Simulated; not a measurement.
# Sn: a trial structure relaxed, part 2 of 3

Aim: relax Sn from this start, black phosphorus type (Cmce, No. 64), and see where it ends.

DFT PBE, scalar-relativistic, plane waves, PAW.

### Step 4. Rough relaxation on the coarse mesh

The input, input.yaml:

```yaml
crystal:
  lattice:
    - [0.0, 2.6927878426, 5.8644847466]
    - [1.8107901543, 0.0, 5.8644847466]
    - [1.8107901543, 2.6927878426, 0.0]
  atoms:
    - { symbol: Sn, position: [0.865390634, 0.865390634, 0.134609366] }
    - { symbol: Sn, position: [0.134609366, 0.134609366, 0.865390634] }
basis:
  ecutwfc: 420
kpoints:
  mp_grid: { grid: [6, 6, 6] }
hamiltonian:
  xc: pbe
scf:
  occupations: { method: gaussian, width: 0.1 }
  lower_state_search: "off"
output:
  forces: true
  stress: true
  eigenvalues: true
relax:
  adjacent_minimum: "off"
  f_tol: 0.04
  max_steps: 70
  cell: { stress_tol: 0.4 }
```

What it wrote:

```text
Warning: RAYON_NUM_THREADS=1 ignored (pool sized by the plan → 1); use --threads N
Engine: dft, x86_64-unknown-linux-gnu
Pseudopotentials: kind: paw
Pseudopotential: Sn, paw, valence charge 14, recommended cutoff 420 eV (normal), Sn.paw
Functional definition: PBE
  parameter kappa = 0.804
  parameter beta = 0.06672455060314922
  exchange = pbe_x(kappa = kappa, mu = beta*pi^2/3)
  correlation = pbe_c(beta = beta)
Crystal: 2 atoms, lattice volume = 57.191 Å³
Basis set: ecut = 420 eV, 1121 PW (Γ), exchange–correlation on 90×90×48 points (8 copies of the dense FFT grid, shifted against one another)
Bands: 18, of which v1, the nominal top of the filled ones, is band 14 counted from 1 (13 counted from 0)
Symmetry: 8 space group operations
Space group: Fmmm (ITA 69), of the structure as read, at distance tolerance 3.9e-5 Å
k-points: 46 of 216
Non-local potential: Sn, projectors of the file, l = 0: 2, l = 1: 2, l = 2: 2, l = 3: 2
PAW form: soft (Blöchl's): semilocal exchange-correlation on the pseudo side does not see the compensation charge
PAW one-centre angular grid: Sn, 590 points (default); XC on 64 Gauss nodes
Initial density: superposition of atomic densities (neutral atoms: chi_scale 0, normalization atom), corrected by the library's trained network
Initial wavefunctions: pseudopotential atomic-orbital guess
Functional: x = pbe(κ = 0.804, μ = 0.2195149727645171), c = pbe(β = 0.06672455060314922)
SCF iter   1: F=—  HF=-12048.236993 eV  |F-HF|=—  |Δ(HF+E_count)|=         —  Δρ=8.75e-4  dr2=5.61e-4  ethr=1.77e-3  ⟨swp⟩=5.5  Hψ=4119  notcnv=0
preconditioner: auto → Kerker (q_TF=auto, 2.422 Å⁻¹)  [metal: Δε(μ)=0.063 eV  Ē_g=19.931 eV  σ=0.100 eV  W_gap=0.32  n_scr=14 (ndim 8)  ℏωp=26.0 eV  f_vac=0.000  D(μ)=1.66/eV (n_scr^D=12)]
SCF iter   2: F=—  HF=-12048.236028 eV  |F-HF|=—  |Δ(HF+E_count)|=   9.65e-4  Δρ=5.81e-4  dr2=2.59e-4  ethr=2.00e-6  ⟨swp⟩=2.0  Hψ=1824  notcnv=0
SCF iter   3: F=—  HF=-12048.236062 eV  |F-HF|=—  |Δ(HF+E_count)|=   3.40e-5  Δρ=3.23e-4  dr2=1.13e-4  ethr=9.26e-7  ⟨swp⟩=1.6  Hψ=992  notcnv=0
SCF iter   4: F=—  HF=-12048.236085 eV  |F-HF|=—  |Δ(HF+E_count)|=   2.21e-5  Δρ=1.40e-4  dr2=1.00e-5  ethr=4.05e-7  ⟨swp⟩=3.0  Hψ=1468  notcnv=0
SCF iter   5: F=—  HF=-12048.236079 eV  |F-HF|=—  |Δ(HF+E_count)|=   5.45e-6  Δρ=3.03e-5  dr2=5.59e-7  ethr=3.58e-8  ⟨swp⟩=2.0  Hψ=1449  notcnv=0
SCF iter   6: F=—  HF=-12048.236079 eV  |F-HF|=—  |Δ(HF+E_count)|=   4.48e-8  Δρ=1.57e-5  dr2=1.01e-7  ethr=3.57e-10  ⟨swp⟩=6.8  Hψ=4043  notcnv=0
SCF iter   7: F=-12048.236079 eV  HF=-12048.236079 eV  |F-HF|=2.36e-8  |Δ(HF+E_count)|=   4.16e-8  Δρ=7.22e-6  dr2=1.96e-8  ethr=3.57e-10  ⟨swp⟩=4.4  Hψ=2510  notcnv=0
SCF 1 converged in 7 iterations: F = -12048.236079 eV  dr2 = 1.96e-8
relax step   1: F+E_penalty+E_count = -12048.23607905 eV  Δ(F+E_penalty+E_count) = +0.000e0 eV  max|allowed force component| = 8.778e-2 eV/Å  Δτ_max = 0.0000 Å  P = +0.198 GPa  Ω = 57.191 Å³  (7 SCF iters, dr2 threshold 1.00e-7 eV, accepted)
Crystal: 2 atoms, lattice volume = 57.373 Å³
Basis set: ecut = 420 eV, 1129 PW (Γ), exchange–correlation on 90×90×48 points (8 copies of the dense FFT grid, shifted against one another)
Initial density: handed on by an earlier stage of this run
Initial wavefunctions: those handed on with the density
iter 1 solved again at ethr=1.92e-6 eV; its pass at ethr=3.10e-3 eV (dr2=5.38e-4 eV) is discarded
SCF iter   1: F=—  HF=-12048.240024 eV  |F-HF|=—  |Δ(HF+E_count)|=         —  Δρ=6.99e-4  dr2=5.28e-4  ethr=1.92e-6  ⟨swp⟩=2.2  Hψ=5074  notcnv=0
preconditioner: auto → Kerker (q_TF=auto, 2.421 Å⁻¹)  [metal: Δε(μ)=0.022 eV  Ē_g=19.941 eV  σ=0.100 eV  W_gap=0.12  n_scr=14 (ndim 8)  ℏωp=25.9 eV  f_vac=0.000  D(μ)=1.73/eV (n_scr^D=12)]
SCF iter   2: F=—  HF=-12048.239975 eV  |F-HF|=—  |Δ(HF+E_count)|=   4.90e-5  Δρ=4.40e-4  dr2=2.51e-4  ethr=1.88e-6  ⟨swp⟩=1.0  Hψ=828  notcnv=0
SCF iter   3: F=—  HF=-12048.239936 eV  |F-HF|=—  |Δ(HF+E_count)|=   3.85e-5  Δρ=8.65e-5  dr2=2.20e-5  ethr=8.97e-7  ⟨swp⟩=2.0  Hψ=914  notcnv=0
SCF iter   4: F=—  HF=-12048.239934 eV  |F-HF|=—  |Δ(HF+E_count)|=   2.50e-6  Δρ=4.56e-5  dr2=1.94e-6  ethr=7.86e-8  ⟨swp⟩=2.0  Hψ=927  notcnv=0
SCF iter   5: F=-12048.239934 eV  HF=-12048.239934 eV  |F-HF|=4.09e-8  |Δ(HF+E_count)|=   4.45e-8  Δρ=1.28e-5  dr2=1.68e-7  ethr=7.14e-10  ⟨swp⟩=4.7  Hψ=3548  notcnv=0
SCF 2 converged in 5 iterations: F = -12048.239934 eV  dr2 = 1.68e-7
relax step   2: F+E_penalty+E_count = -12048.23993357 eV  Δ(F+E_penalty+E_count) = -3.855e-3 eV  max|allowed force component| = 4.264e-2 eV/Å  Δτ_max = 0.0164 Å  P = -0.137 GPa  Ω = 57.373 Å³  energy of the carried Pulay correction = -3.350e-5 eV  (5 SCF iters, dr2 threshold 2.00e-7 eV, accepted)
Crystal: 2 atoms, lattice volume = 56.954 Å³
iter 1 solved again at ethr=2.08e-6 eV; its pass at ethr=3.10e-3 eV (dr2=5.81e-4 eV) is discarded
SCF iter   1: F=—  HF=-12048.241841 eV  |F-HF|=—  |Δ(HF+E_count)|=         —  Δρ=8.35e-4  dr2=5.92e-4  ethr=2.08e-6  ⟨swp⟩=2.0  Hψ=5058  notcnv=0
preconditioner: auto → Kerker (q_TF=auto, 2.424 Å⁻¹)  [metal: Δε(μ)=0.068 eV  Ē_g=19.966 eV  σ=0.100 eV  W_gap=0.37  n_scr=14 (ndim 8)  ℏωp=26.0 eV  f_vac=0.000  D(μ)=1.36/eV (n_scr^D=2)]
SCF iter   2: F=—  HF=-12048.241792 eV  |F-HF|=—  |Δ(HF+E_count)|=   4.86e-5  Δρ=5.16e-4  dr2=2.72e-4  ethr=2.08e-6  ⟨swp⟩=1.0  Hψ=828  notcnv=0
SCF iter   3: F=—  HF=-12048.241760 eV  |F-HF|=—  |Δ(HF+E_count)|=   3.22e-5  Δρ=9.58e-5  dr2=2.57e-5  ethr=9.70e-7  ⟨swp⟩=1.9  Hψ=911  notcnv=0
SCF iter   4: F=—  HF=-12048.241757 eV  |F-HF|=—  |Δ(HF+E_count)|=   3.24e-6  Δρ=4.91e-5  dr2=2.83e-6  ethr=9.18e-8  ⟨swp⟩=1.9  Hψ=925  notcnv=0
SCF iter   5: F=—  HF=-12048.241756 eV  |F-HF|=—  |Δ(HF+E_count)|=   3.41e-7  Δρ=1.39e-5  dr2=2.15e-7  ethr=1.01e-8  ⟨swp⟩=1.9  Hψ=934  notcnv=0
SCF iter   6: F=-12048.241756 eV  HF=-12048.241756 eV  |F-HF|=2.15e-9  |Δ(HF+E_count)|=   4.39e-9  Δρ=3.28e-6  dr2=8.23e-9  ethr=4.06e-10  ⟨swp⟩=5.9  Hψ=3374  notcnv=0
SCF 3 converged in 6 iterations: F = -12048.241756 eV  dr2 = 8.23e-9
relax step   3: F+E_penalty+E_count = -12048.24175624 eV  Δ(F+E_penalty+E_count) = -1.823e-3 eV  max|allowed force component| = 3.475e-3 eV/Å  Δτ_max = 0.0196 Å  P = +0.008 GPa  Ω = 56.954 Å³  energy of the carried Pulay correction = +4.375e-5 eV  (6 SCF iters, dr2 threshold 1.14e-7 eV, accepted)
Crystal: 2 atoms, lattice volume = 56.709 Å³
Basis set: ecut = 420 eV, 1115 PW (Γ), exchange–correlation on 90×90×48 points (8 copies of the dense FFT grid, shifted against one another)
iter 1 solved again at ethr=5.80e-7 eV; its pass at ethr=3.10e-3 eV (dr2=1.62e-4 eV) is discarded
SCF iter   1: F=—  HF=-12048.242104 eV  |F-HF|=—  |Δ(HF+E_count)|=         —  Δρ=5.39e-4  dr2=1.57e-4  ethr=5.80e-7  ⟨swp⟩=3.0  Hψ=5418  notcnv=0
preconditioner: auto → Kerker (q_TF=auto, 2.426 Å⁻¹)  [metal: Δε(μ)=0.081 eV  Ē_g=19.983 eV  σ=0.100 eV  W_gap=0.41  n_scr=14 (ndim 8)  ℏωp=26.1 eV  f_vac=0.000  D(μ)=1.08/eV (n_scr^D=2)]
SCF iter   2: F=—  HF=-12048.242090 eV  |F-HF|=—  |Δ(HF+E_count)|=   1.39e-5  Δρ=3.30e-4  dr2=7.05e-5  ethr=5.62e-7  ⟨swp⟩=1.0  Hψ=828  notcnv=0
SCF iter   3: F=—  HF=-12048.242083 eV  |F-HF|=—  |Δ(HF+E_count)|=   7.24e-6  Δρ=5.00e-5  dr2=3.92e-6  ethr=2.52e-7  ⟨swp⟩=1.9  Hψ=924  notcnv=0
SCF iter   4: F=—  HF=-12048.242082 eV  |F-HF|=—  |Δ(HF+E_count)|=   4.13e-7  Δρ=2.17e-5  dr2=5.22e-7  ethr=1.40e-8  ⟨swp⟩=2.2  Hψ=1000  notcnv=0
SCF iter   5: F=-12048.242082 eV  HF=-12048.242082 eV  |F-HF|=3.80e-8  |Δ(HF+E_count)|=   7.00e-8  Δρ=4.99e-6  dr2=5.56e-8  ethr=7.14e-10  ⟨swp⟩=6.0  Hψ=3284  notcnv=0
SCF 4 converged in 5 iterations: F = -12048.242082 eV  dr2 = 5.56e-8
relax step   4: F+E_penalty+E_count = -12048.24208223 eV  Δ(F+E_penalty+E_count) = -3.260e-4 eV  max|allowed force component| = 7.308e-2 eV/Å  Δτ_max = 0.0142 Å  P = +0.148 GPa  Ω = 56.709 Å³  energy of the carried Pulay correction = +8.924e-5 eV  (5 SCF iters, dr2 threshold 2.00e-7 eV, accepted)
Crystal: 2 atoms, lattice volume = 56.918 Å³
iter 1 solved again at ethr=2.14e-7 eV; its pass at ethr=3.10e-3 eV (dr2=6.00e-5 eV) is discarded
SCF iter   1: F=—  HF=-12048.243447 eV  |F-HF|=—  |Δ(HF+E_count)|=         —  Δρ=4.09e-4  dr2=6.47e-5  ethr=2.14e-7  ⟨swp⟩=3.0  Hψ=5099  notcnv=0
preconditioner: auto → Kerker (q_TF=auto, 2.424 Å⁻¹)  [metal: Δε(μ)=0.081 eV  Ē_g=19.966 eV  σ=0.100 eV  W_gap=0.42  n_scr=14 (ndim 8)  ℏωp=26.0 eV  f_vac=0.000  D(μ)=1.16/eV (n_scr^D=2)]
SCF iter   2: F=—  HF=-12048.243445 eV  |F-HF|=—  |Δ(HF+E_count)|=   1.87e-6  Δρ=2.42e-4  dr2=2.61e-5  ethr=2.14e-7  ⟨swp⟩=1.0  Hψ=828  notcnv=0
SCF iter   3: F=—  HF=-12048.243447 eV  |F-HF|=—  |Δ(HF+E_count)|=   1.69e-6  Δρ=4.63e-5  dr2=2.49e-6  ethr=9.30e-8  ⟨swp⟩=1.1  Hψ=831  notcnv=0
SCF iter   4: F=—  HF=-12048.243447 eV  |F-HF|=—  |Δ(HF+E_count)|=   2.53e-7  Δρ=1.53e-5  dr2=2.48e-7  ethr=8.88e-9  ⟨swp⟩=2.7  Hψ=1468  notcnv=0
SCF iter   5: F=-12048.243447 eV  HF=-12048.243447 eV  |F-HF|=1.50e-8  |Δ(HF+E_count)|=   3.89e-8  Δρ=3.25e-6  dr2=2.25e-8  ethr=7.14e-10  ⟨swp⟩=5.7  Hψ=3221  notcnv=0
SCF 5 converged in 5 iterations: F = -12048.243447 eV  dr2 = 2.25e-8
relax step   5: F+E_penalty+E_count = -12048.24344657 eV  Δ(F+E_penalty+E_count) = -1.364e-3 eV  max|allowed force component| = 1.068e-2 eV/Å  Δτ_max = 0.0110 Å  P = +0.008 GPa  Ω = 56.918 Å³  energy of the carried Pulay correction = +5.049e-5 eV  (5 SCF iters, dr2 threshold 2.00e-7 eV, accepted)
Initial wavefunctions: pseudopotential atomic-orbital guess (no wavefunctions were taken with the density)
iter 1 solved again at ethr=9.94e-8 eV; its pass at ethr=3.10e-3 eV (dr2=2.78e-5 eV) is discarded
SCF iter   1: F=—  HF=-12048.243405 eV  |F-HF|=—  |Δ(HF+E_count)|=         —  Δρ=1.80e-5  dr2=4.77e-8  ethr=9.94e-8  ⟨swp⟩=2.8  Hψ=6141  notcnv=0
preconditioner: auto → Kerker (q_TF=auto, 2.424 Å⁻¹)  [metal: Δε(μ)=0.082 eV  Ē_g=19.965 eV  σ=0.100 eV  W_gap=0.42  n_scr=14 (ndim 8)  ℏωp=26.0 eV  f_vac=0.000  D(μ)=1.16/eV (n_scr^D=2)]
SCF iter   2: F=—  HF=-12048.243405 eV  |F-HF|=—  |Δ(HF+E_count)|=   1.55e-7  Δρ=9.84e-6  dr2=1.89e-8  ethr=1.70e-10  ⟨swp⟩=2.5  Hψ=1449  notcnv=0
SCF iter   3: F=—  HF=-12048.243405 eV  |F-HF|=—  |Δ(HF+E_count)|=   2.38e-8  Δρ=1.04e-6  dr2=1.75e-9  ethr=6.76e-11  ⟨swp⟩=3.0  Hψ=1465  notcnv=0
SCF iter   4: F=-12048.243405 eV  HF=-12048.243405 eV  |F-HF|=3.02e-10  |Δ(HF+E_count)|=  1.58e-10  Δρ=6.44e-7  dr2=2.99e-10  ethr=4.57e-12  ⟨swp⟩=5.6  Hψ=3221  notcnv=0
SCF 6 converged in 4 iterations: F = -12048.243405 eV  dr2 = 2.99e-10
relax step   6: F+E_penalty+E_count = -12048.24340507 eV  Δ(F+E_penalty+E_count) = +4.149e-5 eV  max|allowed force component| = 1.068e-2 eV/Å  Δτ_max = 0.0000 Å  P = +0.008 GPa  Ω = 56.918 Å³  stress off target by 2.35e-1 GPa  SCF on the basis re-selected at this cell (its energy is not comparable with the rows above)  (4 SCF iters)
basis re-selected at this cell: Δ(F+E_penalty+E_count) = +4.149e-5 eV, ΔP = -0.000 GPa vs the last step (what re-selecting the basis moved, of the pressure what is left beyond the Pulay correction that the steps carried, after the strain that the cell walked since its last selection, with what the two solves' SCF thresholds leave and, on support functions, any second-order correction that the steps lacked; it is no measure of the basis error at this ecutwfc). This SCF's stress stands 2.35e-1 GPa from its target on what of the cell is left free (relax.cell.stress_tol is 4.00e-1 GPa) and its largest allowed force component is 1.07e-2 eV/Å (relax.f_tol is 4.00e-2 eV/Å): within both
SCF converged after 4 iterations
Free energy (F): -12048.243405 eV
Harris-Foulkes:  -12048.243405 eV  (|F-HF|=3.02e-10)
Internal energy: -12048.237619 eV  (E = F + TS)
E sigma→0 (E₀):  -12048.240512 eV
Entropy (-TS):   -0.005786 eV (-2.893 meV/atom)
Fermi energy:    10.133942 eV
--- Per-component energies (eV) ---
  E_band       = -180.736543
  E_kinetic    = 371.609525
  E_local      = -1751.629407  (includes V_loc(G=0)·N_el)
  E_nonlocal   = -65.260968
  E_hartree    = 1081.656762
  E_xc         = -765.259131
  E_vxc        = -192.007819  (∫ρ·V_xc dr)
  E_paw        = -8270.281398  (= ΣΔE_a)
  E_vpaw       = -706.760618  (= ΣTr[D̂ρ^β])
  E_aug_tail   = -0.000001  (compensation charges beyond the density's cutoff)
  E_ewald      = -2649.073001
  E_smearing   = -0.005786  (= −TS)
  E_closure    = -0.000000  (closes the sum)
  Σ components = -12048.243405   (vs F -12048.243405, Δ=0.00e0)
--- Forces (eV/Å), atoms counted from 1 ---
  atom   1  Sn     0.00000000     0.00000000    -0.01067808
  atom   2  Sn     0.00000000     0.00000000     0.01067808
  max |Σ_I F_I| component: 0.00e0 eV/Å
--- Stress (GPa, compression-positive) ---
       -0.197762       0.000000       0.000000
        0.000000       0.234633       0.000000
        0.000000       0.000000      -0.013855
  P = ⅓ Tr σ = 0.0077 GPa (0.077 kbar)
--- Band table (eV; the first three rows and the last of 46) ---
  k-point 0: bands = ["-11.4543", "-11.4352", "-11.4265", "-11.3092", "-11.2949", "-11.2888", "-11.2887", "-11.2598", "-11.2503", "-11.2116", "-0.6982", "2.6546", "5.5946", "16.0747", "16.1732", "16.8099", "17.5531", "17.7502"]
  k-point 1: bands = ["-11.4475", "-11.4168", "-11.3933", "-11.3154", "-11.2883", "-11.2814", "-11.2755", "-11.2666", "-11.2543", "-11.2216", "-0.1839", "2.9523", "6.3011", "12.7378", "13.6484", "15.9890", "16.2988", "16.7452"]
  k-point 2: bands = ["-11.4544", "-11.4159", "-11.3534", "-11.3443", "-11.2894", "-11.2681", "-11.2522", "-11.2407", "-11.2292", "-11.1949", "1.3422", "3.9108", "8.0273", "8.3520", "9.9811", "14.8893", "15.3670", "16.0086"]
  k-point 45: bands = ["-11.4416", "-11.4401", "-11.4200", "-11.3375", "-11.3313", "-11.2935", "-11.2739", "-11.2529", "-11.2186", "-11.2069", "0.1403", "0.6408", "9.8729", "10.2762", "15.3086", "16.7973", "18.3445", "18.9461"]
--- Relaxed structure (5 steps of the walk, 5 accepted, 1 SCFs on fresh bases) ---
  F+E_penalty+E_count = -12048.24340507 eV   max|allowed force component| = 1.068e-2 eV/Å   (the final SCF, on the basis selected at the relaxed cell)
  cell:  # Å, volume = 56.9181 Å³
    - [0.0, 2.6704969063850252, 5.948259291876711]
    - [1.7915880315566455, 0.0, 5.948259291876711]
    - [1.7915880315566455, 2.6704969063850252, 0.0]
  atoms:
    - { symbol: Sn, position: [0.8687261856888537, 0.868726185688854, 0.13127381431114615] }
    - { symbol: Sn, position: [0.13127381431114613, 0.13127381431114635, 0.8687261856888537] }
```

Wall time 11 s (1 thread of an x86-64 CPU, shared host); peak memory 0.5 GiB.

Step by step:

| step | E - E(step 1) (eV/cell) | largest force component (eV/Å) | pressure (GPa) | volume (Å³) |
| --- | --- | --- | --- | --- |
| 1 | 0.0000 | 0.0878 | 0.20 | 57.19 |
| 2 | -0.0039 | 0.0426 | -0.14 | 57.37 |
| 3 | -0.0057 | 0.0035 | 0.01 | 56.95 |
| 4 | -0.0060 | 0.0731 | 0.15 | 56.71 |
| 5 | -0.0074 | 0.0107 | 0.01 | 56.92 |
| 6 | -0.0073 | 0.0107 | 0.01 | 56.92 |

Step 1 is the start. Step 6 repeats the geometry before it on a plane-wave basis chosen anew for that cell, so its energy need not be comparable with the rows above.

Lengths and angles in the start's conventional setting:

|  | before | after | change |
| --- | --- | --- | --- |
| a (Å) | 3.622 | 3.583 | -1.1 % |
| b (Å) | 5.386 | 5.341 | -0.8 % |
| c (Å) | 11.729 | 11.897 | +1.4 % |
| volume (Å³/atom) | 28.60 | 28.46 | -0.5 % |
| shortest distance (Å) | 3.158 | 3.123 | -1.1 % |
| space group (0.01 Å) | Fmmm | Fmmm | same |

Forces and stress were held to the start's 8 operations: a distortion of lower symmetry was not tested.

(Part 2 of 3 ends here.)
